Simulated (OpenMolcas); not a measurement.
# A workflow on C3H9O4P (SMILES O=P(OC)(OC)OC), part 2 of 3

OpenMolcas 26.06. Earlier steps stand in the parts before.

### Step 5. An energy scan at SC-NEVPT2(2,2)/ANO-RCC-VDZ (DKH2, RICD fitting, pt2 variant SC-NEVPT2) (run 4)

The input, step4.input:

```
>>> COPY $CurrDir/step2.RasOrb $Project.RasOrb
>>> ForEach K in (1, 2, 3, 4, 5, 6, 7, 8, 9)
&GATEWAY
Coord=$CurrDir/point$K.xyz
Basis=ANO-RCC-VDZ
Group=NoSym
RICD
&SEWARD
&RASSCF
FileOrb=$Project.RasOrb
Spin=1
Nactel=2 0 0
Inactive=36
Ras2=2
OrbListing=Nothing
OrbAppear=Compact
&CASPT2
SC-NEVPT2
Frozen=12
>>> EndDo
```

On the command line:

```sh
$ export MOLCAS_MEM=1860
$ pymolcas step4.input > step4.log
```

Standard output:

```text
--- Start Module: gateway ---

                                              &GATEWAY

                       available to each process: 1.9 GB of memory, 1 thread

++    Symmetry information:
      ---------------------

                    Character Table for C1

                             E
                    a        1  x, y, xy, Rz, z, xz, Ry, yz, Rx, I
--

++    Basis set information:
      ----------------------

      Basis set label: O.ANO-RCC...3S2P.

      Electronic valence basis set:
      ------------------
      Associated Effective Charge   8.000000 au
      Associated Actual Charge      8.000000 au
      Nuclear Model: Point charge

      Shell  nPrim  nBasis  Cartesian Spherical Contaminant
         s      14       3        X
         p       9       2        X

      Basis set label: P.ANO-RCC...4S3P.

      Electronic valence basis set:
      ------------------
      Associated Effective Charge  15.000000 au
      Associated Actual Charge     15.000000 au
      Nuclear Model: Point charge

      Shell  nPrim  nBasis  Cartesian Spherical Contaminant
         s      17       4        X
         p      12       3        X

      Basis set label: O.ANO-RCC...3S2P.

      Electronic valence basis set:
      ------------------
      Associated Effective Charge   8.000000 au
      Associated Actual Charge      8.000000 au
      Nuclear Model: Point charge

      Shell  nPrim  nBasis  Cartesian Spherical Contaminant
         s      14       3        X
         p       9       2        X

      Basis set label: C.ANO-RCC...3S2P.

      Electronic valence basis set:
      ------------------
      Associated Effective Charge   6.000000 au
      Associated Actual Charge      6.000000 au
      Nuclear Model: Point charge

      Shell  nPrim  nBasis  Cartesian Spherical Contaminant
         s      14       3        X
         p       9       2        X

      Basis set label: O.ANO-RCC...3S2P.

      Electronic valence basis set:
      ------------------
      Associated Effective Charge   8.000000 au
      Associated Actual Charge      8.000000 au
      Nuclear Model: Point charge

      Shell  nPrim  nBasis  Cartesian Spherical Contaminant
         s      14       3        X
         p       9       2        X

      Basis set label: C.ANO-RCC...3S2P.

      Electronic valence basis set:
      ------------------
      Associated Effective Charge   6.000000 au
      Associated Actual Charge      6.000000 au
      Nuclear Model: Point charge

      Shell  nPrim  nBasis  Cartesian Spherical Contaminant
         s      14       3        X
         p       9       2        X

      Basis set label: O.ANO-RCC...3S2P.

      Electronic valence basis set:
      ------------------
      Associated Effective Charge   8.000000 au
      Associated Actual Charge      8.000000 au
      Nuclear Model: Point charge

      Shell  nPrim  nBasis  Cartesian Spherical Contaminant
         s      14       3        X
         p       9       2        X

      Basis set label: C.ANO-RCC...3S2P.

      Electronic valence basis set:
      ------------------
      Associated Effective Charge   6.000000 au
      Associated Actual Charge      6.000000 au
      Nuclear Model: Point charge

      Shell  nPrim  nBasis  Cartesian Spherical Contaminant
         s      14       3        X
         p       9       2        X

      Basis set label: H.ANO-RCC...2S.

      Electronic valence basis set:
      ------------------
      Associated Effective Charge   1.000000 au
      Associated Actual Charge      1.000000 au
      Nuclear Model: Point charge

      Shell  nPrim  nBasis  Cartesian Spherical Contaminant
         s       8       2        X
--

++    Molecular structure info:
      -------------------------

                    ************************************************
                    **** Cartesian Coordinates / bohr, angstrom ****
                    ************************************************

     Center  Label                x              y              z                     x              y              z
        1      O1               0.506940      -0.708235       3.645680              0.268261      -0.374782       1.929211
        2      P2               0.688637      -0.188050       0.948304              0.364411      -0.099512       0.501821
        3      O3               2.895988      -1.670994      -0.386069              1.532491      -0.884252      -0.204299
[... 13 lines of this table left out ...]
       17      H17             -3.559430      -2.987661       2.120388             -1.883569      -1.581002       1.122061

                    *************************************************
                    **** InterNuclear Distances / bohr, angstrom ****
                    *************************************************

     Atom centers         bohr        angstrom
   14 H14       6 C6      2.056785        1.088404
   11 H11       4 C4      2.057116        1.088579
   15 H15       8 C8      2.057542        1.088804
[... 53 lines of this table left out ...]
    8 C8        1 O1      5.662109        2.996259
--

            Nuclear Potential Energy            559.03102070 au

--- Stop Module: gateway /rc=_RC_ALL_IS_WELL_ ---

--- Start Module: seward ---

                                              &SEWARD

                       available to each process: 1.9 GB of memory, 1 thread

[... 122 lines left out ...]
                                         RASSCF iterations: Energy and convergence statistics
[... 22 lines left out ...]
      conf/sym  11     Coeff  Weight
[... 24 lines left out ...]
      Final state energy(ies):
[... 103 lines left out ...]
      Spin density orbitals for root   1 are written to the SPDORB.1 file
[... 93 lines left out ...]
      Reference energy:        -759.9108582159
[... 16 lines left out ...]
      Total energy:            -760.7109972855
[... 319 lines left out ...]
      Convergence after 13 iterations
[... 16 lines left out ...]
      Natural orbitals and occupation numbers for root  1
[... 23 lines left out ...]
::    RASSCF root number  1 Total energy:   -759.93899202
[... 111 lines left out ...]
 ###    WARNING: User changed nr of frozen orbitals.                         ###
[... 84 lines left out ...]
      Total energy:            -760.7420620433
[... 15 lines left out ...]
      Reference weight:           0.77669
[... 325 lines left out ...]
      Note: transformation to natural orbitals
[... 12 lines left out ...]
      *                                                    Final results                                                     *
[... 20 lines left out ...]
      Von Neumann Entropy (Root   1) =  0.11846
[... 156 lines left out ...]
      Imaginary shift                            0.00
[... 40 lines left out ...]
      Reference weight:           0.77473
[... 27 lines left out ...]
::    SC-NEVPT2 Root  1     Total energy:   -760.74174397
[... 314 lines left out ...]
      printout of CI-coefficients larger than  0.05 for root  1
[... 12 lines left out ...]
++    Final optimization conditions:
[... 51 lines left out ...]
      Dipole Moment (debye):
[... 140 lines left out ...]
 Compute H0 matrices for state    1
[... 29 lines left out ...]
  FINAL SC-NEVPT2 RESULT:
[... 245 lines left out ...]
      Nuclear repulsion energy =  536.83301527
[... 90 lines left out ...]
      energy=    -759.867986
[... 15 lines left out ...]
      RASSCF energy for state  1                   -759.86798634
[... 111 lines left out ...]
      Natural orbitals for root   1 are written to the RASORB.1 file
[... 92 lines left out ...]
  FINAL PC-NEVPT2 RESULT:
[... 15 lines left out ...]
      Reference energy:        -759.8679863415
[... 312 lines left out ...]
                                         RASSCF iterations: Energy and convergence statistics
[... 22 lines left out ...]
      conf/sym  11     Coeff  Weight
[... 24 lines left out ...]
      Final state energy(ies):
[... 103 lines left out ...]
      Spin density orbitals for root   1 are written to the SPDORB.1 file
[... 93 lines left out ...]
      Reference energy:        -759.8271484602
[... 16 lines left out ...]
      Total energy:            -760.6198755839
[... 319 lines left out ...]
      Convergence after 14 iterations
[... 16 lines left out ...]
      Natural orbitals and occupation numbers for root  1
[... 23 lines left out ...]
::    RASSCF root number  1 Total energy:   -759.80665169
[... 112 lines left out ...]
 ###    WARNING: User changed nr of frozen orbitals.                         ###
[... 84 lines left out ...]
      Total energy:            -760.5845540456
[... 15 lines left out ...]
      Reference weight:           0.77892
[... 325 lines left out ...]
      Note: transformation to natural orbitals
[... 12 lines left out ...]
      *                                                    Final results                                                     *
[... 20 lines left out ...]
      Von Neumann Entropy (Root   1) =  0.98442
[... 157 lines left out ...]
      Imaginary shift                            0.00
[... 40 lines left out ...]
      Reference weight:           0.78049
[... 27 lines left out ...]
::    SC-NEVPT2 Root  1     Total energy:   -760.57165559
[... 314 lines left out ...]
      printout of CI-coefficients larger than  0.05 for root  1
[... 12 lines left out ...]
++    Final optimization conditions:
[... 51 lines left out ...]
      Dipole Moment (debye):
[... 22 lines left out ...]
                   O1       P2       O3       C4       O5       C6       O7       C8       H9       H10
      Nuclear      8.0000  15.0000   8.0000   6.0000   8.0000   6.0000   8.0000   6.0000   1.0000   1.0000
      Electronic  -8.9050 -13.0442  -8.3776  -6.3065  -8.6221  -6.0710  -8.6397  -6.0745  -0.8992  -0.8968

      Total       -0.9050   1.9558  -0.3776  -0.3065  -0.6221  -0.0710  -0.6397  -0.0745   0.1008   0.1032

                   H11      H12      H13      H14      H15      H16      H17
      Nuclear      1.0000   1.0000   1.0000   1.0000   1.0000   1.0000   1.0000
      Electronic  -0.8969  -0.8846  -0.8867  -0.8622  -0.8649  -0.8899  -0.8781

      Total        0.1031   0.1154   0.1133   0.1378   0.1351   0.1101   0.1219
--

      Natural Bond Order analysis for root number:  1

++    Natural Bond Order analysis
      ---------------------------
      Based on LoProp computed density
      -------------------------------------------------------------------------------------
      Atom A       Atom B       Bond Order
      -------------------------------------------------------------------------------------
      NBO located      0.999 non-bonded electrons on atom O1
      NBO located      0.967 non-bonded electrons on atom O1
      NBO located      0.966 non-bonded electrons on atom O1
      NBO located      1.000 non-bonded electrons on atom P2
      NBO located      0.997 non-bonded electrons on atom P2
      NBO located      0.997 non-bonded electrons on atom P2
      NBO located      0.997 non-bonded electrons on atom P2
      NBO located      0.999 non-bonded electrons on atom O3
      NBO located      1.009 non-bonded electrons on atom O3
      NBO located      0.999 non-bonded electrons on atom C4
      NBO located      0.999 non-bonded electrons on atom O5
      NBO located      1.013 non-bonded electrons on atom O5
      NBO located      0.999 non-bonded electrons on atom C6
      NBO located      0.999 non-bonded electrons on atom O7
      NBO located      0.999 non-bonded electrons on atom C8
      The remaining   25.469 electrons are to be considered as diffuse
--

--

      Average orbitals are written to the RASORB file
      Natural orbitals for root   1 are written to the RASORB.1 file
      Spin density orbitals for root   1 are written to the SPDORB.1 file

--- Stop Module: rasscf /rc=_RC_ALL_IS_WELL_ ---
--- Module rasscf spent 3 seconds ---

--- Start Module: caspt2 ---

                                              &CASPT2

                       available to each process: 1.9 GB of memory, 1 thread

 ###############################################################################
 ###    WARNING: User changed nr of frozen orbitals.                         ###
 ###############################################################################

++    Wave function specifications:
      -----------------------------

      Number of closed shell electrons          48
      Number of electrons in active shells       2
      Max number of holes in RAS1 space          0
      Max number of electrons in RAS3 space      0
      Number of inactive orbitals               24
      Number of active orbitals                  2
      Number of secondary orbitals              56
      Spin quantum number                      0.0
      State symmetry                             1
      Number of CSFs                             3
      Number of CASSCF root(s) available         1
      NEVPT2 state passed to geometry opt.       1
      A file JOBMIX will be created
      This is a CASSCF or RASSCF reference function
--

++    Orbital specifications:
      -----------------------

      Symmetry species                           1
                                                 a
      Frozen orbitals                           12
      Inactive orbitals                         24
      Active orbitals                            2
      Secondary orbitals                        56
      Deleted orbitals                           0
      Number of basis functions                 94
--

++    NEVPT2 specifications:
      ----------------------

      Type of calculation                        SS-NEVPT2
      Internal contraction for energies          partially and strongly contracted
                                                 (PC-NEVPT2 and SC-NEVPT2)
      Denominator threshold for SC-NEVPT2        1.00E-09
      Fock operator                              state-specific
      0th-order Hamiltonian                      DYALL
      IPEA shift                                 0.00
      Real shift                                 0.00
      Imaginary shift                            0.00
      The input orbitals will be transformed to quasi-canonical
--

--------------------------------------------------------------------------------
 Estimated memory requirements:
  POLY3 :                   250070
  RHS:                     1234496
  SIGMA :                  1207600
  PRPCTL:                        0
 Available workspace:    232484812

++ NEVPT2 computation for group   1

********************************************************************************
 Multi-State initialization phase begins for group   1
--------------------------------------------------------------------------------
********************************************************************************
 Compute H0 matrices for state    1
--------------------------------------------------------------------------------
--------------------------------------------------------------------------------
 H0 matrices have been computed.

********************************************************************************
  NEVPT2 EQUATION SOLUTION
--------------------------------------------------------------------------------

  Total nr of NEVPT2 parameters:
   Before reduction:     1137776
   After  reduction:     1126312

 Variance of |WF0>:       2.3089734669
-----------------------------------------------------------------------------------------------------------------------------

  FINAL PC-NEVPT2 RESULT:

      Reference energy:        -759.7977304484
      E2 (Non-variational):      -0.7699275591
      E2 (Variational):          -0.7699275591
      Total energy:            -760.5676580075
      Residual norm:              0.0000000000
      Reference weight:           0.78075

      Contributions to the PC-NEVPT2 correlation energy
      Active & Virtual Only:         -0.0000032265
      One Inactive Excited:          -0.0422530465
      Two Inactive Excited:          -0.7276712861

  FINAL SC-NEVPT2 RESULT:

      Reference energy:        -759.7977304484
      E2 (Non-variational):      -0.7699154797
      E2 (Variational):          -0.7699154797
      Total energy:            -760.5676459281
      Residual norm:              0.0000000000
      Reference weight:           0.78077

      Contributions to the SC-NEVPT2 correlation energy
      Active & Virtual only:         -0.0000033154
      One Inactive Excited:          -0.0422409069
      Two Inactive Excited:          -0.7276712574

   (Skip denominator check etc. with SC-NEVPT2 wavefunction)

   (Skipping property calculation,
    use PROP keyword to activate)
--

  Total SC-NEVPT2 energies:
::    SC-NEVPT2 Root  1     Total energy:   -760.56764593

  A NEW JOBIPH FILE NAMED 'JOBMIX' IS PREPARED.
********************************************************************************
--- Stop Module: caspt2 /rc=_RC_ALL_IS_WELL_ ---

>>> END FOREACH

.##################.
.# Happy landing! #.
.##################.

    Timing: Wall=70.86 User=65.14 System=5.54
```

Run time: 71 s. Hardware: 1 thread of Arm Neoverse V1, shared host; peak memory 0.087 GiB.

The scan, from its lowest point:

| C4–O3 (Å) | energy (kJ/mol) |
| --- | --- |
| 1.281 | 81.3 |
| 1.424 | 0.0 |
| 1.566 | 0.5 |
| 1.780 | 65.7 |
| 2.064 | 183.9 |
| 2.420 | 320.5 |
| 2.847 | 413.7 |
| 3.417 | 447.1 |
| 4.271 | 457.6 |

[end of part 2 of 3]
